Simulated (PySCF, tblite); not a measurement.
# C₉H₁₈: changes of charge

What do calculations give for the changes of charge of C₉H₁₈ (`CCCCC(C)=C(C)C`)?

Computed with tblite 0.8.0 and PySCF 2.14.0 and routines of our own; the level stands in each step. Atoms count from 0.

## 1. The system as given

27 atoms, charge 0, multiplicity 1; geometry from: start built from the parent or by distance geometry.

## 2. Relaxing the molecule with GFN2-xTB

The job: settings as JSON, then the geometry in Å.

```
{"job": {"kind": "relax", "xc": "GFN2-xTB", "basis": "xTB"}, "charge": 0, "multiplicity": 1}
C      3.396500     0.594400     0.394000
C      1.848800     0.630400     0.391500
C      1.311400     1.018000    -0.945300
C     -0.238400     1.154500    -0.980600
C     -0.959200    -0.184200    -0.712600
C     -0.905900    -1.101800    -1.933800
C     -1.613200    -0.495700     0.408300
C     -2.294100    -1.818900     0.649500
C     -1.714200     0.387200     1.630600
H      3.755600     0.306500     1.387000
H      3.777500     1.584400     0.149000
H      3.746500    -0.122700    -0.338800
H      1.507700     1.328200     1.198900
H      1.504800    -0.374200     0.689700
H      1.616700     0.327600    -1.711500
H      1.704600     2.001400    -1.213900
H     -0.541800     1.920700    -0.249500
H     -0.551100     1.521600    -1.940600
H     -0.928000    -0.518700    -2.848400
H      0.044100    -1.674600    -1.902900
H     -1.747300    -1.778600    -1.974500
H     -2.028200    -2.594400    -0.076700
H     -2.033500    -2.214200     1.652100
H     -3.405400    -1.709500     0.600000
H     -2.768300     0.680000     1.799100
H     -1.163300     1.311900     1.576600
H     -1.362000    -0.126300     2.520200
```

Run with:

```
$ OMP_NUM_THREADS=1 python redox_run.py task.json out
```

This one command runs all jobs of the session in turn.

What it wrote:

```text
step      E/eV     max force
  0    -773.70076    1.648
  1    -773.80635    0.426
  2    -773.82249    0.335
  3    -773.83570    0.273
  4    -773.84317    0.148
  5    -773.84727    0.115
  6    -773.85002    0.105
  7    -773.85225    0.095
  8    -773.85372    0.068
  9    -773.85474    0.067
 10    -773.85554    0.063
 11    -773.85624    0.067
 12    -773.85684    0.054
 13    -773.85743    0.055
 14    -773.85809    0.060
 15    -773.85889    0.066
 16    -773.85975    0.060
 17    -773.86044    0.052
 18    -773.86091    0.042
 19    -773.86129    0.045
 20    -773.86173    0.049
 21    -773.86227    0.051
 22    -773.86288    0.063
 23    -773.86358    0.066
 24    -773.86444    0.066
 25    -773.86553    0.070
 26    -773.86678    0.075
 27    -773.86805    0.066
 28    -773.86930    0.073
 29    -773.87066    0.068
 30    -773.87219    0.075
 31    -773.87357    0.075
 32    -773.87461    0.065
 33    -773.87547    0.058
 34    -773.87633    0.062
 35    -773.87723    0.062
 36    -773.87813    0.086
 37    -773.87908    0.097
 38    -773.88022    0.082
 39    -773.88200    0.079
 40    -773.88301    0.068
 41    -773.88430    0.070
 42    -773.88534    0.076
 43    -773.88667    0.090
 44    -773.88808    0.109
 45    -773.88920    0.101
 46    -773.89075    0.067
 47    -773.89206    0.064
 48    -773.89313    0.071
 49    -773.89426    0.065
 50    -773.89516    0.064
 51    -773.89591    0.047
 52    -773.89646    0.046
 53    -773.89694    0.048
 54    -773.89742    0.051
 55    -773.89786    0.038
 56    -773.89820    0.033
 57    -773.89849    0.036
 58    -773.89879    0.042
 59    -773.89910    0.047
 60    -773.89936    0.032
 61    -773.89956    0.026
 62    -773.89971    0.025
 63    -773.89991    0.037
 64    -773.90020    0.042
 65    -773.90053    0.032
 66    -773.90086    0.035
 67    -773.90117    0.037
 68    -773.90146    0.033
 69    -773.90169    0.029
 70    -773.90188    0.032
 71    -773.90208    0.029
 72    -773.90230    0.031
 73    -773.90250    0.032
 74    -773.90263    0.027
 75    -773.90276    0.033
 76    -773.90291    0.026
 77    -773.90320    0.035
 78    -773.90337    0.031
 79    -773.90369    0.042
 80    -773.90411    0.050
 81    -773.90486    0.062
 82    -773.90580    0.062
 83    -773.90670    0.063
 84    -773.90702    0.092
 85    -773.90756    0.071
 86    -773.90819    0.047
 87    -773.90861    0.034
 88    -773.90927    0.034
 89    -773.90949    0.036
 90    -773.90984    0.032
 91    -773.91015    0.025
 92    -773.91040    0.029
 93    -773.91059    0.028
 94    -773.91080    0.034
 95    -773.91100    0.032
 96    -773.91119    0.022
 97    -773.91136    0.024
 98    -773.91148    0.021
 99    -773.91157    0.019
100    -773.91163    0.016
101    -773.91169    0.017
102    -773.91175    0.016
103    -773.91181    0.014
104    -773.91186    0.015
105    -773.91191    0.015
106    -773.91196    0.018
107    -773.91202    0.016
108    -773.91206    0.014
109    -773.91211    0.014
110    -773.91216    0.019
111    -773.91224    0.029
112    -773.91234    0.028
113    -773.91245    0.023
114    -773.91254    0.022
115    -773.91262    0.019
116    -773.91270    0.017
117    -773.91275    0.015
118    -773.91280    0.020
119    -773.91286    0.021
120    -773.91293    0.017
121    -773.91302    0.018
122    -773.91310    0.021
123    -773.91317    0.022
124    -773.91326    0.020
125    -773.91342    0.022
126    -773.91354    0.019
127    -773.91365    0.019
128    -773.91374    0.022
129    -773.91387    0.026
130    -773.91401    0.021
131    -773.91412    0.015
132    -773.91418    0.015
133    -773.91424    0.022
134    -773.91430    0.019
135    -773.91438    0.014
136    -773.91445    0.014
137    -773.91447    0.009
```

Relaxation path: (not every step is listed)

```csv
step,energy from step 0 (eV),largest force (eV/Å)
0,0.0000,1.6480
1,-0.1056,0.4257
2,-0.1217,0.3355
3,-0.1349,0.2734
4,-0.1424,0.1483
5,-0.1465,0.1154
6,-0.1493,0.1049
7,-0.1515,0.0953
8,-0.1530,0.0676
20,-0.1610,0.0493
32,-0.1739,0.0655
44,-0.1873,0.1092
56,-0.1974,0.0329
68,-0.2007,0.0331
80,-0.2034,0.0497
92,-0.2096,0.0294
104,-0.2111,0.0151
116,-0.2119,0.0169
128,-0.2130,0.0222
132,-0.2134,0.0147
133,-0.2135,0.0223
134,-0.2135,0.0186
135,-0.2136,0.0145
136,-0.2137,0.0137
137,-0.2137,0.0093
```

Distances of close pairs at the start and the end, largest changes first:

```csv
bond,before (Å),after (Å),change (Å)
C3–C4,1.544,1.505,-0.039
C1–C2,1.492,1.526,+0.034
C1–H12,1.120,1.092,-0.028
C7–H23,1.118,1.090,-0.028
C0–C1,1.548,1.524,-0.024
C7–H22,1.109,1.087,-0.022
C4–C5,1.528,1.506,-0.022
C2–C3,1.556,1.535,-0.021
```

The final coordinates are the input of the step that follows.

## 3. Infrared spectrum with GFN2-xTB

The job: settings as JSON, then the geometry in Å.

```
{"job": {"kind": "ir", "xc": "GFN2-xTB", "basis": "xTB"}, "charge": 0, "multiplicity": 1}
C      3.298296     0.507453     0.382517
C      1.783901     0.674116     0.404240
C      1.238592     1.060128    -0.967653
C     -0.288833     1.211864    -0.968396
C     -0.973084    -0.102941    -0.710065
C     -0.952444    -1.055265    -1.876961
C     -1.535235    -0.467781     0.443504
C     -2.144023    -1.837018     0.599458
C     -1.633735     0.377939     1.679164
H      3.668058     0.225165     1.365719
H      3.782500     1.436763     0.088965
H      3.586643    -0.264915    -0.327568
H      1.514342     1.443480     1.131285
H      1.318267    -0.259980     0.723706
H      1.527598     0.297049    -1.693662
H      1.690197     2.004363    -1.282476
H     -0.568714     1.961043    -0.228738
H     -0.601359     1.584770    -1.947927
H     -0.526952    -0.581657    -2.757716
H     -0.363615    -1.944124    -1.648407
H     -1.961204    -1.387582    -2.121120
H     -1.417411    -2.614662     0.366040
H     -2.492745    -1.989053     1.617321
H     -2.989705    -1.967340    -0.075723
H     -2.671213     0.419749     2.011733
H     -1.280584     1.392027     1.528528
H     -1.047329    -0.070743     2.481473
```

What it wrote:

```text
mode    cm-1     km/mol
  1      47.1      0.01
  2      62.2      0.08
  3      71.9      0.04
  4      85.5      0.02
  5     125.9      0.23
  6     144.2      0.04
  7     163.9      0.97
  8     210.8      0.04
  9     230.8      0.14
 10     255.3      1.20
 11     300.7      0.28
 12     346.3      2.57
 13     397.2      0.17
 14     438.6      1.12
 15     451.8      0.42
 16     483.5      0.14
 17     568.1      0.61
 18     734.8      0.80
 19     790.2      7.95
 20     862.1      0.23
 21     897.9      1.36
 22     934.4      0.42
 23     961.4      6.41
 24     973.7      1.34
 25     985.4      3.74
 26    1021.3      0.25
 27    1029.6      2.59
 28    1052.6      1.58
 29    1069.7      9.39
 30    1076.5      4.05
 31    1095.5      2.31
 32    1126.4      1.14
 33    1166.2     23.16
 34    1203.1     15.42
 35    1221.4     16.90
 36    1238.0      0.79
 37    1266.4      0.82
 38    1283.6      0.69
 39    1306.7      0.67
 40    1325.9      0.23
 41    1370.6      0.35
 42    1402.6      1.24
 43    1407.7      1.61
 44    1413.4      5.89
 45    1416.3      0.51
 46    1478.5      1.23
 47    1482.3      2.52
 48    1485.7      3.10
 49    1492.3      0.38
 50    1493.4      1.58
 51    1497.0      0.29
 52    1501.6      3.46
 53    1502.3      0.52
 54    1506.2      2.37
 55    1508.9      1.59
 56    1509.6      0.88
 57    1732.8      0.95
 58    2950.0     37.21
 59    2957.8     31.31
 60    2971.8     42.23
 61    2980.0     34.29
 62    2984.5     43.04
 63    2988.0     38.90
 64    2991.1     32.44
 65    2992.3     32.39
 66    3003.4     13.90
 67    3005.1     38.09
 68    3006.4     33.04
 69    3009.2     58.90
 70    3026.4     67.48
 71    3029.8     58.21
 72    3035.5     34.61
 73    3043.9     17.36
 74    3047.3     49.81
 75    3071.3     36.85
ZPE 647.788  H(298)-E 682.960  G(298)-E 550.450 kJ/mol  S 444.44 J/(mol K)
```

Which atoms move in the most intense modes:

```csv
cm⁻¹,km/mol,atoms
2972,42.2,"H12 64 %, H15 19 %"
2984,43.0,"H19 54 %, H20 18 %"
2988,38.9,"H26 38 %, H24 24 %, H13 17 %"
3005,38.1,"H24 31 %, H20 21 %, H26 20 %, H16 12 %"
3009,58.9,"H21 51 %, H23 23 %, H20 15 %"
3026,67.5,"H10 60 %, H11 28 %"
3030,58.2,"H11 42 %, H9 35 %, H10 13 %"
3047,49.8,H22 86 %
```

## 4. Relaxing the molecule at PBE0-D3(BJ)/def2-SVP

The job, as its differences from that of step 3:

```diff
@@ -1,2 +1,2 @@
-{"job": {"kind": "ir", "xc": "GFN2-xTB", "basis": "xTB"}, "charge": 0, "multiplicity": 1}
+{"job": {"xc": "PBE0", "basis": "def2-SVP", "d3": "d3bj", "grid": 1, "kind": "geom"}, "charge": 0, "multiplicity": 1}
 C      3.298296     0.507453     0.382517
```

What it wrote:

```text
step   0  E = -353.11848547  max force = 0.014880
step   1  E = -353.12144513  max force = 0.002621
step   2  E = -353.12150260  max force = 0.000170
step   3  E = -353.12151027  max force = 0.000269
optimisation converged
```

It took 2.1 min on 1 thread of Intel Xeon Platinum 8259CL at 2.50GHz, shared host; peak memory 1.1 GiB.

Relaxation path:

```csv
step,energy from step 0 (eV),largest force component (eV/Å)
0,0.0000,0.7652
1,-0.0805,0.1348
2,-0.0821,0.0087
3,-0.0823,0.0138
```

Distances of close pairs at the start and the end, largest changes first:

```csv
bond,before (Å),after (Å),change (Å)
C4–C6,1.334,1.350,+0.016
C0–H11,1.088,1.102,+0.014
C0–H10,1.088,1.102,+0.014
C8–H26,1.090,1.104,+0.014
C7–H23,1.090,1.104,+0.014
C5–H19,1.090,1.104,+0.013
C8–H24,1.090,1.103,+0.013
C0–H9,1.088,1.101,+0.013
```

The final coordinates are the input of the step that follows.

```csv
at the end point,value
point group (found at 0.08 Å tolerance),C1
"rotational constants (GHz, main isotopes)","2.156, 0.897, 0.795"
dipole moment (D),0.21
```

## 5. Single point (C9H18): wB97X-D3(BJ)/ma-def2-SVP

Geometry: PBE0-D3(BJ)/def2-SVP.

The job: settings as JSON, then the geometry in Å.

```
{"job": {"kind": "sp", "xc": "wB97X", "basis": "ma-def2-SVP", "d3": "d3bj", "grid": 2}, "charge": 0, "multiplicity": 1}
C      3.353268     0.554825     0.336165
C      1.840847     0.702949     0.381919
C      1.231123     1.089056    -0.958848
C     -0.297938     1.191800    -0.934469
C     -0.980146    -0.129904    -0.696589
C     -0.927840    -1.097280    -1.853094
C     -1.576485    -0.490392     0.459589
C     -2.205491    -1.854599     0.597315
C     -1.668512     0.373360     1.683164
H      3.764702     0.281508     1.319816
H      3.840877     1.491527     0.020855
H      3.655650    -0.227643    -0.378593
H      1.563758     1.461581     1.135371
H      1.382381    -0.239570     0.727277
H      1.539486     0.353453    -1.723691
H      1.651376     2.055395    -1.288682
H     -0.594022     1.935835    -0.180485
H     -0.638877     1.591182    -1.905789
H     -0.496086    -0.631420    -2.750625
H     -0.319468    -1.988750    -1.622443
H     -1.930558    -1.466770    -2.123791
H     -1.493569    -2.663465     0.364601
H     -2.578823    -2.026626     1.616904
H     -3.059016    -1.982340    -0.090596
H     -2.715858     0.464277     2.018166
H     -1.270887     1.385070     1.539493
H     -1.114664    -0.084377     2.521528
```

What it wrote:

```text
coarse grid: 20936 points
cycle   1  E = -353.6940593010  dE =  1.098e+00  |g| = 2.651e-01  |ddm| = 6.651e+00
cycle   2  E = -353.7173420778  dE = -2.328e-02  |g| = 1.015e-01  |ddm| = 9.359e-01
cycle   3  E = -353.7199113849  dE = -2.569e-03  |g| = 4.556e-02  |ddm| = 3.209e-01
cycle   4  E = -353.7205119319  dE = -6.005e-04  |g| = 6.916e-03  |ddm| = 1.520e-01
cycle   5  E = -353.7205234615  dE = -1.153e-05  |g| = 3.054e-03  |ddm| = 2.351e-02
cycle   6  E = -353.7205261768  dE = -2.715e-06  |g| = 7.673e-04  |ddm| = 1.123e-02
final grid: 197568 points
cycle   7  E = -353.7624569105  dE = -3.494e-05  |g| = 2.905e-03  |ddm| = 1.264e-01
cycle   8  E = -353.7624585284  dE = -1.618e-06  |g| = 1.896e-03  |ddm| = 1.936e-02
cycle   9  E = -353.7624594377  dE = -9.093e-07  |g| = 2.427e-04  |ddm| = 3.840e-03
cycle  10  E = -353.7624594523  dE = -1.465e-08  |g| = 1.599e-04  |ddm| = 1.881e-03
cycle  11  E = -353.7624594587  dE = -6.346e-09  |g| = 2.004e-05  |ddm| = 3.955e-04
converged SCF energy = -353.7624594587
```

Wall time 35 s (1 thread of Intel Xeon Platinum 8259CL at 2.50GHz, shared host); peak memory 1.2 GiB.

## 6. Single point (C9H18+ (doublet)): wB97X-D3(BJ)/ma-def2-SVP

Geometry: PBE0-D3(BJ)/def2-SVP, that of another charge or spin state.

The job, as its differences from that of step 5:

```diff
@@ -1,2 +1,2 @@
-{"job": {"kind": "sp", "xc": "wB97X", "basis": "ma-def2-SVP", "d3": "d3bj", "grid": 2}, "charge": 0, "multiplicity": 1}
+{"job": {"kind": "sp", "xc": "wB97X", "basis": "ma-def2-SVP", "d3": "d3bj", "grid": 2}, "charge": 1, "multiplicity": 2}
 C      3.353268     0.554825     0.336165
```

What it wrote:

```text
final grid: 197568 points
cycle   1  E = -353.4318731819  dE = -2.297e-02  |g| = 2.280e-01  |ddm| = 1.475e+00
cycle   2  E = -353.4420746647  dE = -1.020e-02  |g| = 1.865e-01  |ddm| = 1.023e+00
cycle   3  E = -353.4605339890  dE = -1.846e-02  |g| = 8.975e-03  |ddm| = 4.715e-01
cycle   4  E = -353.4606480911  dE = -1.141e-04  |g| = 5.512e-03  |ddm| = 3.400e-02
cycle   5  E = -353.4606938250  dE = -4.573e-05  |g| = 1.545e-03  |ddm| = 2.431e-02
cycle   6  E = -353.4607013309  dE = -7.506e-06  |g| = 6.972e-04  |ddm| = 9.289e-03
cycle   7  E = -353.4607022020  dE = -8.711e-07  |g| = 2.020e-04  |ddm| = 3.217e-03
cycle   8  E = -353.4607023065  dE = -1.045e-07  |g| = 8.538e-05  |ddm| = 9.817e-04
cycle   9  E = -353.4607023264  dE = -1.989e-08  |g| = 3.123e-05  |ddm| = 4.715e-04
cycle  10  E = -353.4607023302  dE = -3.793e-09  |g| = 1.349e-05  |ddm| = 2.428e-04
converged SCF energy = -353.4607023302
```

Wall time 65 s (1 thread of Intel Xeon Platinum 8259CL at 2.50GHz, shared host); peak memory 1.6 GiB.

## 7. Optimising the geometry with GFN2-xTB

This step treats C9H18+ (doublet), labelled `CCCC[C](C)[C+](C)C` (the label fixes atoms and charge, not where charge and spin sit).

The job: settings as JSON, then the geometry in Å.

```
{"job": {"kind": "relax", "xc": "GFN2-xTB", "basis": "xTB"}, "charge": 1, "multiplicity": 2}
C      3.369500     0.548700     0.330900
C      1.830100     0.711600     0.358900
C      1.248600     1.081400    -0.955700
C     -0.300400     1.206400    -0.955100
C     -0.983400    -0.133700    -0.685300
C     -0.938800    -1.099000    -1.861900
C     -1.576100    -0.484600     0.448600
C     -2.194000    -1.845600     0.602300
C     -1.659500     0.366500     1.681900
H      3.755300     0.278800     1.325100
H      3.834000     1.487600     0.014000
H      3.647200    -0.234400    -0.378700
H      1.552600     1.463900     1.152000
H      1.389800    -0.241500     0.718400
H      1.532000     0.370400    -1.723200
H      1.645000     2.057300    -1.267700
H     -0.592800     1.942000    -0.177500
H     -0.642400     1.579800    -1.909300
H     -0.498200    -0.625600    -2.742200
H     -0.310200    -1.985900    -1.613600
H     -1.938100    -1.454200    -2.118700
H     -1.496500    -2.658600     0.363800
H     -2.567500    -2.011400     1.638800
H     -3.073000    -1.996800    -0.095600
H     -2.714300     0.473000     2.021300
H     -1.291100     1.382000     1.547800
H     -1.112400    -0.076800     2.519300
```

What it wrote:

```text
step      E/eV     max force
  0    -761.10866    4.286
  1    -761.35979    1.646
  2    -761.41082    0.503
  3    -761.42956    0.301
  4    -761.44083    0.343
  5    -761.44983    0.199
  6    -761.45421    0.126
  7    -761.45795    0.138
  8    -761.45981    0.093
  9    -761.46109    0.073
 10    -761.46200    0.060
 11    -761.46278    0.064
 12    -761.46346    0.064
 13    -761.46408    0.055
 14    -761.46468    0.052
 15    -761.46528    0.049
 16    -761.46593    0.054
 17    -761.46656    0.053
 18    -761.46704    0.043
 19    -761.46732    0.026
 20    -761.46750    0.024
 21    -761.46764    0.022
 22    -761.46779    0.023
 23    -761.46794    0.028
 24    -761.46811    0.031
 25    -761.46831    0.030
 26    -761.46852    0.026
 27    -761.46869    0.024
 28    -761.46885    0.025
 29    -761.46902    0.029
 30    -761.46919    0.027
 31    -761.46932    0.024
 32    -761.46939    0.015
 33    -761.46944    0.013
 34    -761.46947    0.014
 35    -761.46952    0.016
 36    -761.46956    0.016
 37    -761.46960    0.016
 38    -761.46965    0.014
 39    -761.46970    0.018
 40    -761.46976    0.019
 41    -761.46984    0.024
 42    -761.46992    0.023
 43    -761.47000    0.017
 44    -761.47007    0.018
 45    -761.47014    0.015
 46    -761.47022    0.019
 47    -761.47029    0.021
 48    -761.47036    0.024
 49    -761.47043    0.020
 50    -761.47051    0.022
 51    -761.47060    0.023
 52    -761.47068    0.023
 53    -761.47075    0.017
 54    -761.47082    0.017
 55    -761.47089    0.020
 56    -761.47097    0.020
 57    -761.47103    0.015
 58    -761.47108    0.015
 59    -761.47113    0.021
 60    -761.47119    0.020
 61    -761.47126    0.020
 62    -761.47131    0.014
 63    -761.47136    0.014
 64    -761.47141    0.015
 65    -761.47147    0.017
 66    -761.47153    0.022
 67    -761.47159    0.021
 68    -761.47163    0.015
 69    -761.47167    0.012
 70    -761.47170    0.011
 71    -761.47173    0.013
 72    -761.47176    0.013
 73    -761.47180    0.014
 74    -761.47184    0.018
 75    -761.47188    0.017
 76    -761.47193    0.014
 77    -761.47197    0.014
 78    -761.47202    0.014
 79    -761.47206    0.014
 80    -761.47210    0.013
 81    -761.47216    0.017
 82    -761.47223    0.019
 83    -761.47229    0.020
 84    -761.47236    0.020
 85    -761.47244    0.026
 86    -761.47253    0.031
 87    -761.47263    0.028
 88    -761.47271    0.017
 89    -761.47277    0.017
 90    -761.47283    0.017
 91    -761.47295    0.024
 92    -761.47307    0.027
 93    -761.47324    0.024
 94    -761.47337    0.021
 95    -761.47351    0.022
 96    -761.47364    0.034
 97    -761.47372    0.050
 98    -761.47395    0.027
 99    -761.47411    0.022
100    -761.47431    0.023
101    -761.47445    0.033
102    -761.47462    0.033
103    -761.47478    0.027
104    -761.47488    0.022
105    -761.47498    0.021
106    -761.47508    0.019
107    -761.47516    0.025
108    -761.47526    0.027
109    -761.47540    0.025
110    -761.47558    0.030
111    -761.47571    0.024
112    -761.47582    0.020
113    -761.47592    0.021
114    -761.47605    0.027
115    -761.47620    0.024
116    -761.47633    0.019
117    -761.47639    0.018
118    -761.47649    0.021
119    -761.47660    0.025
120    -761.47676    0.022
121    -761.47692    0.022
122    -761.47708    0.026
123    -761.47726    0.031
124    -761.47750    0.039
125    -761.47780    0.045
126    -761.47813    0.043
127    -761.47844    0.033
128    -761.47870    0.033
129    -761.47877    0.054
130    -761.47908    0.027
131    -761.47926    0.026
132    -761.47955    0.025
133    -761.47970    0.028
134    -761.47984    0.032
135    -761.47995    0.031
136    -761.48005    0.021
137    -761.48013    0.024
138    -761.48023    0.025
139    -761.48031    0.021
140    -761.48041    0.019
141    -761.48054    0.021
142    -761.48069    0.021
143    -761.48082    0.027
144    -761.48094    0.027
145    -761.48103    0.036
146    -761.48122    0.026
147    -761.48144    0.021
148    -761.48169    0.026
149    -761.48183    0.028
150    -761.48200    0.024
151    -761.48214    0.016
152    -761.48220    0.032
153    -761.48228    0.026
154    -761.48236    0.016
155    -761.48244    0.013
156    -761.48248    0.017
157    -761.48252    0.017
158    -761.48258    0.020
159    -761.48264    0.020
160    -761.48270    0.015
161    -761.48275    0.014
162    -761.48281    0.015
163    -761.48287    0.016
164    -761.48296    0.020
165    -761.48307    0.019
166    -761.48318    0.020
167    -761.48327    0.017
168    -761.48335    0.015
169    -761.48344    0.021
170    -761.48354    0.022
171    -761.48366    0.023
172    -761.48377    0.017
173    -761.48388    0.018
174    -761.48398    0.020
175    -761.48408    0.018
176    -761.48416    0.017
177    -761.48423    0.014
178    -761.48429    0.015
179    -761.48433    0.013
180    -761.48437    0.013
181    -761.48440    0.011
182    -761.48442    0.009
```

Step by step: (not every step is listed)

```csv
step,energy from step 0 (eV),largest force (eV/Å)
0,0.0000,4.2857
1,-0.2511,1.6459
2,-0.3022,0.5032
3,-0.3209,0.3013
4,-0.3322,0.3428
5,-0.3412,0.1987
6,-0.3456,0.1264
7,-0.3493,0.1385
8,-0.3511,0.0926
24,-0.3595,0.0314
40,-0.3611,0.0192
56,-0.3623,0.0197
72,-0.3631,0.0132
88,-0.3641,0.0170
104,-0.3662,0.0216
120,-0.3681,0.0224
136,-0.3714,0.0214
152,-0.3735,0.0316
168,-0.3747,0.0150
177,-0.3756,0.0140
178,-0.3756,0.0152
179,-0.3757,0.0127
180,-0.3757,0.0131
181,-0.3757,0.0110
182,-0.3758,0.0092
```

Distances of close pairs at the start and the end, largest changes first:

```csv
bond,before (Å),after (Å),change (Å)
C4–C6,1.327,1.396,+0.070
C3–C4,1.528,1.475,-0.053
C7–H23,1.133,1.088,-0.044
C4–C5,1.523,1.479,-0.043
C1–C2,1.484,1.523,+0.039
C1–H12,1.128,1.093,-0.035
C7–H22,1.114,1.087,-0.027
C6–C7,1.503,1.476,-0.026
```

The final coordinates are the input of the step that follows.

(Continued in part 2 of 3.)
